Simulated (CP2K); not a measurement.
# AM1 run of [CH7OSi2]− (SMILES C[SiH2]O[SiH2-])

Aim: the vertical ionisation energy of [CH7OSi2]− at AM1, from 2 runs. Input form: an ASE script.

Program for the calculation: CP2K 2026.2.

2 further runs of the same task are left out: 2 set aside as unsound or not needed.

## 1. The structure to begin with

[CH7OSi2]− has 11 atoms, charge -1, and is taken as a singlet. SMILES: `C[SiH2]O[SiH2-]`. The shape is that of a GFN2-xTB optimisation. This is one conformer, not always the lowest.

Bond lengths: C1–Si2 1.895 Å, Si2–O3 1.560 Å, O3–Si4 1.775 Å, C1–H5 1.087 Å, C1–H6 1.086 Å, C1–H7 1.086 Å, Si2–H8 1.483 Å, Si2–H9 1.483 Å, Si4–H10 1.502 Å, Si4–H11 1.502 Å. Some angles: C1–Si2–O3 109.4°, Si2–O3–Si4 131.0°, C1–Si2–H8 106.0°, C1–Si2–H9 106.0°, O3–Si2–H8 114.5°, O3–Si2–H9 114.9°, Si2–C1–H5 109.6°, Si2–C1–H6 111.9°, Si2–C1–H7 111.8°, O3–Si4–H10 98.3°.

## 2. Energy and gradient at AM1

File molecule.xyz:

```xyz
11

C     -0.259350     1.935010     0.139340
Si    -0.366330     0.071280    -0.184280
O      0.883670    -0.633490     0.426950
Si     1.366670    -2.341510     0.440760
H     -1.152780     2.422210    -0.241520
H     -0.184940     2.157860     1.199150
H      0.597910     2.381000    -0.355180
H     -1.661910    -0.368280     0.387330
H     -0.513840    -0.080180    -1.651680
H      0.054720    -2.933070     0.870200
H      1.236180    -2.610830    -1.031070
```

File cp2k_ase.py:

```python
import numpy as np
from ase.io import read
from ase.calculators.cp2k import CP2K

atoms = read("molecule.xyz")
atoms.set_cell([15.0, 17.4, 14.9])
atoms.center()
template = """
&FORCE_EVAL
    METHOD QS
    &DFT
        CHARGE -1
        MULTIPLICITY 1
        ! Quickstep
        &QS
            METHOD AM1
            EPS_DEFAULT 1.0E-10
            &SE
                &COULOMB
                    CUTOFF [angstrom] 50
                    RC_RANGE [angstrom] 0
                &END COULOMB
                &EXCHANGE
                    CUTOFF [angstrom] 50
                    RC_RANGE [angstrom] 0
                &END EXCHANGE
            &END SE
        &END QS
        ! no periodic images
        &POISSON
            PERIODIC NONE
            POISSON_SOLVER ANALYTIC
        &END POISSON
        &SCF
            SCF_GUESS ATOMIC
            EPS_SCF 1.0E-06
            MAX_SCF 100
            ADDED_MOS 4
            &DIAGONALIZATION
                ALGORITHM STANDARD
            &END DIAGONALIZATION
            &MIXING
                METHOD DIRECT_P_MIXING
                ALPHA 0.4
            &END MIXING
        &END SCF
        &PRINT
            &MOMENTS
                PERIODIC F
                REFERENCE COM
                MAX_MOMENT 1
            &END MOMENTS
            &MO ON
                ENERGIES T
                OCCUPATION_NUMBERS T
                NDIGITS 6
                &EACH
                    QS_SCF 0
                &END EACH
                ADD_LAST NUMERIC
            &END MO
            &HIRSHFELD OFF
            &END HIRSHFELD
        &END PRINT
    &END DFT
    &SUBSYS
    &END SUBSYS
&END FORCE_EVAL
"""
calculator = CP2K(command="cp2k.psmp -s", label="run", inp=template, basis_set=None, basis_set_file=None, potential_file=None, pseudo_potential=None, xc=None, cutoff=None, max_scf=None, charge=None, uks=False,
            force_eval_method=None, print_level="LOW", poisson_solver=None, stress_tensor=False)
atoms.calc = calculator
print("E / eV:", round(atoms.get_potential_energy(), 6))
forces = atoms.get_forces()
print(np.array2string(forces, precision=5, suppress_small=True))
print("largest force / (eV/A): %.4f" % np.linalg.norm(forces, axis=1).max())
```

The run is started by

```bash
OMP_NUM_THREADS=1 python cp2k_ase.py
```

What it wrote:

```text
E / eV: -713.517352
[[-0.27648 -1.34762 -0.34789]
 [-5.25897  3.20204 -2.53535]
 [ 5.56433 -2.78782  2.7948 ]
 [-0.83071 -0.02675 -0.5317 ]
 [-0.84578  0.46286 -0.35715]
 [ 0.09794  0.07237  0.98983]
 [ 0.83718  0.29127 -0.46641]
 [ 0.11493  0.20662 -0.15055]
 [-0.0873   0.1535   0.21575]
 [ 0.39515 -0.09664  0.1128 ]
 [ 0.28972 -0.12982  0.27588]]
largest force / (eV/A): 6.8224
```

run.out, shortened:

```text
CP2K| version string:                                       CP2K version 2026.2
[...]
 GLOBAL| Method name                                                        CP2K
[...]
 GLOBAL| Run type                                                   ENERGY_FORCE
[...]
 *** WARNING in qs_kind_types.F:2264 :: Information provided in the input ***
 *** file regarding BASIS for KIND <C> will be ignored!                   ***
 *** WARNING in qs_kind_types.F:2264 :: Information provided in the input ***
 *** file regarding BASIS for KIND <Si> will be ignored!                  ***
 *** WARNING in qs_kind_types.F:2264 :: Information provided in the input ***
 *** file regarding BASIS for KIND <O> will be ignored!                   ***
 *** WARNING in qs_kind_types.F:2264 :: Information provided in the input ***
 *** file regarding BASIS for KIND <H> will be ignored!                   ***
[...]
  *** SCF run converged in    18 steps ***
[...]
 SE_DIPOLE| Moment [Debye]          3.29789937      -5.89222761       1.02932864
 SE_DIPOLE| Derivative [a.u.]       0.00000000       0.00000000       0.00000000
 ENERGY| Total FORCE_EVAL ( QS ) energy [hartree]            -26.221281358063685
[...]
```

Wall time 2.3 s (1 thread of Intel Xeon Platinum 8259CL at 2.50GHz (Skylake/Cascade Lake), shared host); peak memory 0.19 GiB.

## 3. Doublet neutral CH7OSi2, same level

molecule.xyz is that of step 2.

File run.py:

```python
import numpy as np
from ase.io import read
from ase.calculators.cp2k import CP2K

atoms = read("molecule.xyz")
atoms.set_cell([15.0, 17.4, 14.9])
atoms.center()
cp2k_input = """
&FORCE_EVAL
  METHOD QUICKSTEP
  &DFT
    MULTIPLICITY 2
    SPIN_POLARIZED T
    ! Quickstep
    &QS
      METHOD AM1
      EPS_DEFAULT 1.0E-10
      &SE
        &COULOMB
          CUTOFF [angstrom] 50
          RC_RANGE [angstrom] 0
        &END COULOMB
        &EXCHANGE
          CUTOFF [angstrom] 50
          RC_RANGE [angstrom] 0
        &END EXCHANGE
      &END SE
    &END QS
    ! cluster boundary conditions
    &POISSON
      PERIODIC NONE
      POISSON_SOLVER ANALYTIC
    &END POISSON
    ! SCF settings
    &SCF
      SCF_GUESS ATOMIC
      EPS_SCF 1.0E-06
      MAX_SCF 30
      &OT
        MINIMIZER CG
        PRECONDITIONER FULL_ALL
      &END OT
      &OUTER_SCF
        EPS_SCF 1.0E-06
        MAX_SCF 10
      &END OUTER_SCF
    &END SCF
    ! extra output
    &PRINT
      &MOMENTS
        PERIODIC F
        REFERENCE COM
        MAX_MOMENT 1
      &END MOMENTS
      &MO_CUBES
        NLUMO 1
        NHOMO -1
        WRITE_CUBE F
      &END MO_CUBES
      &HIRSHFELD OFF
      &END HIRSHFELD
    &END PRINT
  &END DFT
  &SUBSYS
  &END SUBSYS
&END FORCE_EVAL
"""
calc = CP2K(command="cp2k.psmp -s", label="job", inp=cp2k_input, basis_set=None, basis_set_file=None, potential_file=None, pseudo_potential=None, xc=None, cutoff=None, max_scf=None, charge=None, uks=False,
            force_eval_method=None, print_level="LOW", poisson_solver=None, stress_tensor=False)
atoms.calc = calc
print("E / eV:", round(atoms.get_potential_energy(), 6))
forces = atoms.get_forces()
print(np.array2string(forces, precision=5, suppress_small=True))
print("largest force / (eV/A): %.4f" % np.linalg.norm(forces, axis=1).max())
```

The run is started by

```bash
OMP_NUM_THREADS=1 python run.py
```

What it wrote:

```text
E / eV: -712.061923
[[-0.16491 -1.61499 -0.32571]
 [-6.4303   4.71366 -2.96632]
 [ 6.45191 -4.49044  3.03903]
 [-1.82918  0.88711 -1.00434]
 [-0.85832  0.4425  -0.36612]
 [ 0.09042  0.09406  1.00035]
 [ 0.83861  0.31371 -0.47333]
 [ 0.36066  0.0115  -0.10799]
 [ 0.10525 -0.05798  0.3619 ]
 [ 0.84389 -0.1116   0.2158 ]
 [ 0.59196 -0.18752  0.62674]]
largest force / (eV/A): 8.5068
```

job.out, shortened:

```text
CP2K| version string:                                       CP2K version 2026.2
[...]
 GLOBAL| Method name                                                        CP2K
[...]
 GLOBAL| Run type                                                   ENERGY_FORCE
[...]
 *** WARNING in qs_kind_types.F:2264 :: Information provided in the input ***
 *** file regarding BASIS for KIND <C> will be ignored!                   ***
 *** WARNING in qs_kind_types.F:2264 :: Information provided in the input ***
 *** file regarding BASIS for KIND <Si> will be ignored!                  ***
 *** WARNING in qs_kind_types.F:2264 :: Information provided in the input ***
 *** file regarding BASIS for KIND <O> will be ignored!                   ***
 *** WARNING in qs_kind_types.F:2264 :: Information provided in the input ***
 *** file regarding BASIS for KIND <H> will be ignored!                   ***
[...]
  *** SCF run converged in     7 steps ***
[...]
 SE_DIPOLE| Moment [Debye]         -1.64306381       1.67096130      -0.72868630
 SE_DIPOLE| Derivative [a.u.]       0.00000000       0.00000000       0.00000000
 *** WARNING in qs_scf_post_se.F:140 :: Printing of MO cube files not ***
 *** implemented for Semi-Empirical method.                           ***
 ENERGY| Total FORCE_EVAL ( QS ) energy [hartree]            -26.167795300906299
[...]
```

Wall time 3.6 s (1 thread of Intel Xeon Platinum 8259CL at 2.50GHz (Skylake/Cascade Lake), shared host); peak memory 0.19 GiB.

## 4. Outcome

At AM1:

| quantity | value |
| --- | --- |
| singlet [CH7OSi2]−: total energy | -26.22128 Eh |
| singlet [CH7OSi2]−: HOMO energy | -1.80 eV |
| singlet [CH7OSi2]−: LUMO energy | 5.78 eV |
| singlet [CH7OSi2]−: HOMO–LUMO gap | 7.58 eV |
| singlet [CH7OSi2]−: heat of formation | -83.3 kcal/mol |
| doublet neutral CH7OSi2: total energy | -26.16780 Eh |
| doublet neutral CH7OSi2: dipole moment | 2.45 D |
| doublet neutral CH7OSi2: heat of formation | -49.8 kcal/mol |
| vertical detachment energy (to the doublet neutral) | 1.455 eV |

In words: The vertical ionisation energy comes to 1.46 eV (140 kJ/mol).
